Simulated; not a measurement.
# Si23BHO48 defect cell: relaxing the atoms and phonons, part 2 of 2

Aim: for Si23BHO48 defect cell, 2 runs in a chain (relaxing the atoms and phonons).

DFT PBE, scalar-relativistic, plane waves, PAW. Earlier steps stand in the parts before.

**3. Phonons**

It takes the final geometry of step 2.

input.yaml reads:

```yaml
crystal:
  lattice:
    - [9.8316, 0.0, 0.0]
    - [-4.9158, 8.51441536, 0.0]
    - [0.0, 0.0, 10.8182]
  atoms:
    - { symbol: H, position: [0.065052273, 1.0019754654, 0.079328299] }
    - { symbol: O, position: [0.1726686769, 0.0595857013, 0.0484703605] }
    - { symbol: Si, position: [0.222536953, 0.2349081379, -0.0029069121] }
    - { symbol: B, position: [0.2860062607, -0.0288195126, 0.200617657] }
    - { symbol: O, position: [0.0634439192, 0.2235472771, 0.942502644] }
    - { symbol: O, position: [0.860707628, 0.7903375859, 0.885274903] }
    - { symbol: O, position: [0.0721794816, 0.7133882277, 0.9497348966] }
    - { symbol: O, position: [0.1326941471, 0.9244750755, 0.7714974999] }
    - { symbol: O, position: [0.3007162798, 0.8727468852, 0.1181918081] }
    - { symbol: Si, position: [0.0002005592, 0.7623065139, 0.8338896716] }
    - { symbol: O, position: [0.1529337284, 0.9230974214, 0.2729357625] }
    - { symbol: O, position: [0.8141756468, 0.8767434561, 0.1031016896] }
    - { symbol: O, position: [0.3547057783, 0.2878946611, 0.8896301645] }
    - { symbol: Si, position: [0.2380166348, 0.744650373, 0.0077306921] }
    - { symbol: Si, position: [0.7363320758, 0.7367855834, -0.0013181925] }
    - { symbol: O, position: [0.2929308463, 0.3641325124, 0.1077813587] }
    - { symbol: O, position: [0.4172936127, 0.1146685058, 0.2240533109] }
    - { symbol: O, position: [0.9374326737, 0.1425014111, 0.2214357541] }
    - { symbol: O, position: [0.9248673154, 0.6299476803, 0.2264853364] }
    - { symbol: Si, position: [0.4938871759, 0.2638614273, 0.8323964067] }
    - { symbol: O, position: [0.5628484934, 0.2045662076, 0.9437532244] }
    - { symbol: O, position: [0.3663701341, 0.8037342199, 0.8952848327] }
    - { symbol: Si, position: [0.0086216496, 0.7642576397, 0.3318020314] }
    - { symbol: Si, position: [0.7744613662, 0.0066401069, 0.1615128874] }
    - { symbol: Si, position: [0.265237825, -0.0034623962, 0.6640198439] }
    - { symbol: Si, position: [-0.0058683146, 0.2744662686, 0.8267125228] }
    - { symbol: O, position: [0.4282510286, 0.133469713, 0.7226961236] }
    - { symbol: O, position: [0.7041108659, 0.5727465906, 0.0589577121] }
    - { symbol: O, position: [0.9302055166, 0.1385073697, 0.7213718824] }
    - { symbol: O, position: [0.930612708, 0.624339918, 0.7297729688] }
    - { symbol: O, position: [0.2105767097, 0.5778970616, 0.0606883272] }
    - { symbol: Si, position: [0.7622897088, 0.4959609099, 0.1652300197] }
    - { symbol: O, position: [0.7117633957, 0.0731188352, 0.0509690362] }
    - { symbol: O, position: [0.8804858485, 0.8039095695, 0.3918462094] }
    - { symbol: O, position: [0.5715181422, 0.7149932295, 0.9485391818] }
    - { symbol: Si, position: [0.4891751475, 0.2519852811, 0.3287409318] }
    - { symbol: Si, position: [0.2694343743, 0.5025843206, 0.1671853735] }
    - { symbol: Si, position: [0.0022210687, 0.2706819042, 0.3336820647] }
    - { symbol: O, position: [0.3596747356, 0.2895959468, 0.3881625308] }
    - { symbol: O, position: [0.2026556282, 0.0652962715, 0.5548262328] }
    - { symbol: O, position: [0.8533249636, 0.2990069267, 0.879082792] }
    - { symbol: O, position: [0.1305563882, 0.4368008727, 0.7674493633] }
    - { symbol: O, position: [0.2982212422, 0.8628658953, 0.6072344487] }
    - { symbol: O, position: [0.139871289, 0.4357852338, 0.2781080352] }
    - { symbol: Si, position: [0.7665884661, -0.0003451997, 0.6646525592] }
    - { symbol: O, position: [0.0681182434, 0.2080244635, 0.4450307513] }
    - { symbol: Si, position: [0.7307686358, 0.2350665327, -0.0053420242] }
    - { symbol: O, position: [0.6349918952, 0.9317571411, 0.7737274934] }
    - { symbol: O, position: [0.800273897, 0.8653358935, 0.6107734355] }
    - { symbol: O, position: [0.0746225745, 0.6982236875, 0.4404684018] }
    - { symbol: O, position: [0.6427609917, 0.9316325031, 0.2692483931] }
    - { symbol: O, position: [0.6289329129, 0.4289353197, 0.7734970316] }
    - { symbol: O, position: [0.7973655883, 0.3662866905, 0.1035763287] }
    - { symbol: O, position: [0.29732888, 0.3609376973, 0.6118632052] }
    - { symbol: O, position: [0.6243957802, 0.4149431683, 0.2679627963] }
    - { symbol: Si, position: [0.4993548091, 0.7708773033, 0.8367201886] }
    - { symbol: O, position: [0.3746805019, 0.8010796891, 0.3877215646] }
    - { symbol: Si, position: [0.2324865722, 0.2317851366, 0.5000400426] }
    - { symbol: Si, position: [0.7651896766, 0.495738433, 0.6674785683] }
    - { symbol: Si, position: [0.2706526213, 0.5004334811, 0.6656747211] }
    - { symbol: O, position: [0.4369068636, 0.6345339828, 0.2240639641] }
    - { symbol: O, position: [0.5638603286, 0.1977955051, 0.4399502449] }
    - { symbol: Si, position: [0.2423679754, 0.7343386236, 0.4964544542] }
    - { symbol: Si, position: [0.5087733255, 0.7687078094, 0.3306311032] }
    - { symbol: Si, position: [0.7454473794, 0.7384642539, 0.4988385637] }
    - { symbol: O, position: [0.8617700146, 0.2949017234, 0.3879856771] }
    - { symbol: O, position: [0.4302280243, 0.6343288431, 0.7311929293] }
    - { symbol: O, position: [0.7156029133, 0.5729412879, 0.5554576011] }
    - { symbol: O, position: [0.5817955495, 0.7104529966, 0.4393479056] }
    - { symbol: O, position: [0.2212157979, 0.5713148476, 0.5498564208] }
    - { symbol: O, position: [0.7044776955, 0.0643816433, 0.5520720416] }
    - { symbol: O, position: [0.7881268111, 0.3564252764, 0.60907342] }
    - { symbol: Si, position: [0.7295024336, 0.2291313208, 0.4970253406] }
scf:
  occupations: { method: fixed }
output:
  stress: false
  eigenvalues: true
kpoints:
  mp_grid: { grid: [1, 1, 1] }
hamiltonian:
  xc: pbe
phonons:
  supercell: [1, 1, 1]
  displaced_sites: [0, 1]
  amplitude: 0.01
```

On the command line:

```console
$ dft run input.yaml --threads 8 --pin off --max-ram 18432MiB --backend cpu --events-out ev --progress --plain --runs-dir out
```

What it wrote (excerpt; [...] marks lines left out):

```text
Warning: RAYON_NUM_THREADS=8 ignored (pool sized by the plan → 8); use --threads N
[...]
Pseudopotentials: kind: paw
Pseudopotential: H, paw, valence charge 1, recommended cutoff 420 eV (normal), H.paw
Pseudopotential: O, paw, valence charge 6, recommended cutoff 420 eV (normal), O.paw
Pseudopotential: Si, paw, valence charge 4, recommended cutoff 420 eV (normal), Si.paw
Pseudopotential: B, paw, valence charge 3, recommended cutoff 420 eV (normal), B.paw
Functional definition: PBE
[...]
Crystal: 73 atoms, lattice volume = 905.595 Å³
Basis set: ecut = 420 eV, 17821 PW (Γ), exchange–correlation on 144×144×150 points (8 copies of the dense FFT grid, shifted against one another)
Bands: 265, of which v1, the nominal top of the filled ones, is band 192 counted from 1 (191 counted from 0)
Symmetry: 1 space group operations
k-points: 1
[...]
  symmetry images taken by strict's conditions (phonons.symmetry_images: auto; settled by no image being taken that strict refuses)
  force constants formed among 2 of 73 sites (H 0, O 1); the other 71 at rest. The modes move the named sites alone.
  the frequencies, the zero-point energy and the sums are of the block with the acoustic sum rule laid on its rows. Row sums over every site: 3.7e-4 eV/Å² at the most
  transpose residual: 7.8e-3 eV/Å²
  largest component of a force at the reference: 8.5e-3 eV/Å on a named site, 6.4e-3 eV/Å on a site at rest
  frequencies among the named sites at Γ of the cell (cm⁻¹): 245.28 280.04 444.06 722.14 972.67 3602.13
  unstable modes among the named sites: 0
  frequencies as built, with no sum rule (cm⁻¹): 245.28 280.03 444.08 722.14 972.65 3602.12
  zero-point energy: 0.388462 eV/cell   skipped modes (ω ≤ 0): 0
  not written: the harmonic force-constant file, the file of eigenvectors (these modes' are written with the force constants), the density of states and the dispersion, which are of every site
```

It took 29 s on 8 threads of Intel Xeon 6975P-C (Granite Rapids), shared host; peak memory 1.2 GiB.

**4. Summary of results**

What follows sums up all 2 parts.

| step | energy (eV) | gap on the mesh (eV) | time |
| --- | --- | --- | --- |
| 2 | -42111.954 | 5.76 | 45 s |

```
            quantity                               value
local modes (step 3)  245, 280, 444, 722, 973, 3602 cm⁻¹
```

The modes of step 3 move 2 of the 73 atoms alone, the rest held, so they are local, harmonic estimates and the soft ones are least sound.

These are semilocal Kohn-Sham gaps, which aren't the measured quantity. Such gaps usually fall short of the measured ones.
